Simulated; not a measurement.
**Cs (bcc type): how the settings move a single-point run**

Aim: see which settings change the result for Cs (bcc type), by how much, and at what cost.

Program: an electronic-structure code. Level of theory: reference: DFT, PBEsol, PAW with the program's default frozen-core files, scalar-relativistic. These are calculated values, not measurements.

## (1) The system as given

The structure is cubic, space group Im-3m (No. 229). The conventional cell has a = 4.454 Å, b = 4.454 Å, c = 4.454 Å, α = 90.00°, β = 90.00°, γ = 90.00°. Cs (site symmetry m-3m) is surrounded by 8 Cs at 3.86 Å.

Structure file:

```
Cs
1.0
    -2.22700    2.22700    2.22700
     2.22700   -2.22700    2.22700
     2.22700    2.22700   -2.22700
Cs
1
Direct
  0.00000 0.00000 0.00000
```

## (2) The reference run

input.yaml reads:

```yaml
crystal:
  lattice:
    - [-2.2269952225, 2.2269952225, 2.2269952225]
    - [2.2269952225, -2.2269952225, 2.2269952225]
    - [2.2269952225, 2.2269952225, -2.2269952225]
  atoms:
    - { symbol: Cs, position: [0.0, 0.0, 0.0] }
kpoints:
  mp_grid: { grid: [9, 9, 9] }
scf:
  occupations: { method: fermi_dirac, width: 0.05 }
hamiltonian:
  xc: pbesol
  pseudopotentials: { kind: paw }
output:
  forces: true
  stress: true
  eigenvalues: true
basis:
  ecutwfc: 300
```

Launch:

```console
$ dft run input.yaml --threads 1 --pin off --max-ram 2048MiB --backend cpu --events-out ev --progress --plain --runs-dir out
```

From the output:

```text
[...]
Basis set: ecut = 300 eV, 531 PW (Γ), exchange–correlation on 48×48×48 points (8 copies of the dense FFT grid, shifted against one another)
[...]
k-points: 35 of 729
[...]
SCF iter   1: F=—  HF=-5585.126689 eV  |F-HF|=—  |Δ(HF+E_count)|=         —  Δρ=9.38e-4  dr2=2.71e-4  ethr=1.77e-3  ⟨swp⟩=6.2  Hψ=2549  notcnv=0
preconditioner: auto → Kerker (q_TF=auto, 2.093 Å⁻¹)  [metal: Δε(μ)=0.032 eV  Ē_g=12.358 eV  σ=0.050 eV  W_gap=0.16  n_scr=12 (ndim 8)  ℏωp=14.8 eV  f_vac=0.000  D(μ)=1.55/eV (n_scr^D=12)]
SCF iter   2: F=—  HF=-5585.127034 eV  |F-HF|=—  |Δ(HF+E_count)|=   3.44e-4  Δρ=6.26e-4  dr2=1.68e-4  ethr=3.01e-6  ⟨swp⟩=2.1  Hψ=774  notcnv=0
[...]
SCF iter   5: F=-5585.127137 eV  HF=-5585.127137 eV  |F-HF|=1.40e-8  |Δ(HF+E_count)|=   7.47e-7  Δρ=5.95e-6  dr2=1.00e-8  ethr=7.59e-9  ⟨swp⟩=2.0  Hψ=476  notcnv=0
SCF iter   6: F=-5585.127137 eV  HF=-5585.127137 eV  |F-HF|=6.97e-10  |Δ(HF+E_count)|=   1.47e-8  Δρ=1.29e-6  dr2=5.51e-10  ethr=1.11e-10  ⟨swp⟩=2.7  Hψ=1055  notcnv=0
[...]
SCF converged after 6 iterations
Free energy (F): -5585.127137 eV
[...]
E sigma→0 (E₀):  -5585.120871 eV
[...]
Fermi energy:    8.673543 eV
[...]
  P = ⅓ Tr σ = 5.3894 GPa (53.894 kbar)
[...]
```

Run time: 0.85 s. Hardware: 1 thread of Arm Neoverse V2, shared host; peak memory 0.26 GiB.

## (3) Changed: mp_grid.grid [3, 3, 3], xc_grid 4

input.yaml, as its differences from that of step 2:

```diff
@@ -8,3 +8,3 @@
 kpoints:
-  mp_grid: { grid: [9, 9, 9] }
+  mp_grid: { grid: [3, 3, 3] }
 scf:
@@ -20 +20,2 @@
   ecutwfc: 300
+  xc_grid: 4
```

Launch:

```console
$ dft run input.yaml --threads 1 --pin off --max-ram 2048MiB --backend cpu --events-out ev --progress --plain --runs-dir out
```

Standard output, shortened:

```text
Warning: basis.ecutwfc = 300 eV is below the records' recommended 420 eV, and the density's cutoff is lower with it unless basis.ecutrho_ratio is high enough to keep the records' density cutoff: compare with a run at a higher cutoff
[...]
Pseudopotentials: kind: paw
Pseudopotential: Cs, paw, valence charge 9, recommended cutoff 420 eV (normal)
Functional definition: PBEsol
[...]
Crystal: 1 atoms, lattice volume = 44.179 Å³
Basis set: ecut = 300 eV, 531 PW (Γ), exchange–correlation on 96×96×96 points (64 copies of the dense FFT grid, shifted against one another)
Bands: 9, of which v1, the nominal top of the filled ones, is band 5 counted from 1 (4 counted from 0)
Symmetry: 48 space group operations
Space group: Im-3m (ITA 229), of the structure as read, at distance tolerance 3.5e-5 Å
k-points: 4 of 27
[...]
SCF iter   1: F=—  HF=-5585.278147 eV  |F-HF|=—  |Δ(HF+E_count)|=         —  Δρ=2.77e-3  dr2=3.23e-3  ethr=1.77e-3  ⟨swp⟩=6.2  Hψ=271  notcnv=0
[...]
SCF iter   6: F=-5585.280492 eV  HF=-5585.280492 eV  |F-HF|=2.39e-8  |Δ(HF+E_count)|=   3.95e-7  Δρ=6.25e-6  dr2=3.24e-8  ethr=1.11e-9  ⟨swp⟩=2.8  Hψ=140  notcnv=0
[...]
SCF converged after 6 iterations
Free energy (F): -5585.280492 eV
[...]
E sigma→0 (E₀):  -5585.275084 eV
Entropy (-TS):   -0.010817 eV (-10.817 meV/atom)
Fermi energy:    8.404893 eV
[...]
--- Forces (eV/Å), atoms counted from 1 ---
  atom   1  Cs     0.00000000    -0.00000000    -0.00000000
[...]
--- Stress (GPa, compression-positive) ---
        5.072808      -0.000000      -0.000000
       -0.000000       5.072808       0.000000
        0.000000       0.000000       5.072808
  P = ⅓ Tr σ = 5.0728 GPa (50.728 kbar)
--- Band table (eV) ---
  k-point 0: bands = ["-15.3195", "-1.0229", "-1.0229", "-1.0229", "6.6939", "11.6966", "11.6966", "11.6966", "13.6839"]
[...]
```

Run time: 0.51 s. Hardware: 1 thread of Arm Neoverse V2, shared host; peak memory 0.27 GiB.

Changing the k-point mesh and numerical grids moves the energy by -153.4 meV/atom, and the pressure goes from 5.4 to 5.1 GPa. The mesh and an integration grid changed together, so this run can't say which moved the energy. These settings are too coarse to quote as the system's properties.

## (4) Changing settings: eigensolver.kind davidson

input.yaml, as its differences from that of step 2:

```diff
@@ -11,2 +11,3 @@
   occupations: { method: fermi_dirac, width: 0.05 }
+  eigensolver: { kind: davidson }
 hamiltonian:
```

Launch:

```console
$ dft run input.yaml --threads 1 --pin off --max-ram 2048MiB --backend cpu --events-out ev --progress --plain --runs-dir out
```

Standard output, shortened:

```text
Warning: basis.ecutwfc = 300 eV is below the records' recommended 420 eV, and the density's cutoff is lower with it unless basis.ecutrho_ratio is high enough to keep the records' density cutoff: compare with a run at a higher cutoff
[...]
Pseudopotentials: kind: paw
Pseudopotential: Cs, paw, valence charge 9, recommended cutoff 420 eV (normal)
Functional definition: PBEsol
[...]
Crystal: 1 atoms, lattice volume = 44.179 Å³
Basis set: ecut = 300 eV, 531 PW (Γ), exchange–correlation on 48×48×48 points (8 copies of the dense FFT grid, shifted against one another)
Bands: 9, of which v1, the nominal top of the filled ones, is band 5 counted from 1 (4 counted from 0)
Symmetry: 48 space group operations
Space group: Im-3m (ITA 229), of the structure as read, at distance tolerance 3.5e-5 Å
k-points: 35 of 729
[...]
SCF iter   1: F=—  HF=-5585.126500 eV  |F-HF|=—  |Δ(HF+E_count)|=         —  Δρ=8.86e-4  dr2=1.74e-4  ethr=1.77e-3  ⟨swp⟩=10.4  Hψ=1883  notcnv=0
[...]
SCF iter   6: F=-5585.127137 eV  HF=-5585.127137 eV  |F-HF|=2.46e-11  |Δ(HF+E_count)|=   3.51e-9  Δρ=3.05e-7  dr2=2.88e-11  ethr=2.27e-11  ⟨swp⟩=3.4  Hψ=594  notcnv=0  defer=1
[...]
SCF converged after 6 iterations
Free energy (F): -5585.127137 eV
[...]
E sigma→0 (E₀):  -5585.120871 eV
Entropy (-TS):   -0.012532 eV (-12.532 meV/atom)
Fermi energy:    8.673541 eV
[...]
--- Forces (eV/Å), atoms counted from 1 ---
  atom   1  Cs    -0.00000000     0.00000000     0.00000000
[...]
--- Stress (GPa, compression-positive) ---
        5.389342       0.000000      -0.000000
        0.000000       5.389342       0.000000
        0.000000      -0.000000       5.389342
  P = ⅓ Tr σ = 5.3893 GPa (53.893 kbar)
--- Band table (eV; the first three rows and the last of 35) ---
  k-point 0: bands = ["-15.3135", "-1.0202", "-1.0202", "-1.0202", "6.6976", "11.7121", "11.7121", "11.7121", "13.6724"]
[...]
```

Run time: 1.1 s. Hardware: 1 thread of Arm Neoverse V2, shared host; peak memory 0.26 GiB.

Energy and cycle count are those of the reference, so the change (solver) left the result and the number of cycles as they were.

## (5) All runs together

```csv
run,ending,energy change,pressure (GPa),gap (eV),force (eV/Å),cycles,time
reference,converged,0,5.4,0.00,0.00,6,0.85 s
"1: mp_grid.grid [3, 3, 3], xc_grid 4",converged,-153.4 meV/atom,5.1,0.00,0.00,6,0.51 s
2: eigensolver.kind davidson,converged,0.0 meV/atom,5.4,0.00,0.00,6,1.1 s
```

Residual by cycle in the longest SCF loop of each run; runs are numbered as in the table. The quantity is the density residual dr2, in eV.

```csv
cycle,reference,run 1,run 2
1,2.7e-4,0.00323,1.7e-4
2,1.7e-4,0.00117,7.2e-5
3,7.7e-5,2.4e-4,4.7e-6
4,6.8e-7,3.0e-5,5.3e-8
5,1.0e-8,9.5e-7,2.1e-9
6,5.5e-10,3.2e-8,2.9e-11
```

**Reading.** Of the converged runs whose energies compare with the reference's, «mp_grid.grid [3, 3, 3], xc_grid 4» moves the energy most (-153.4 meV/atom) and «eigensolver.kind davidson» least (0.0 meV/atom).
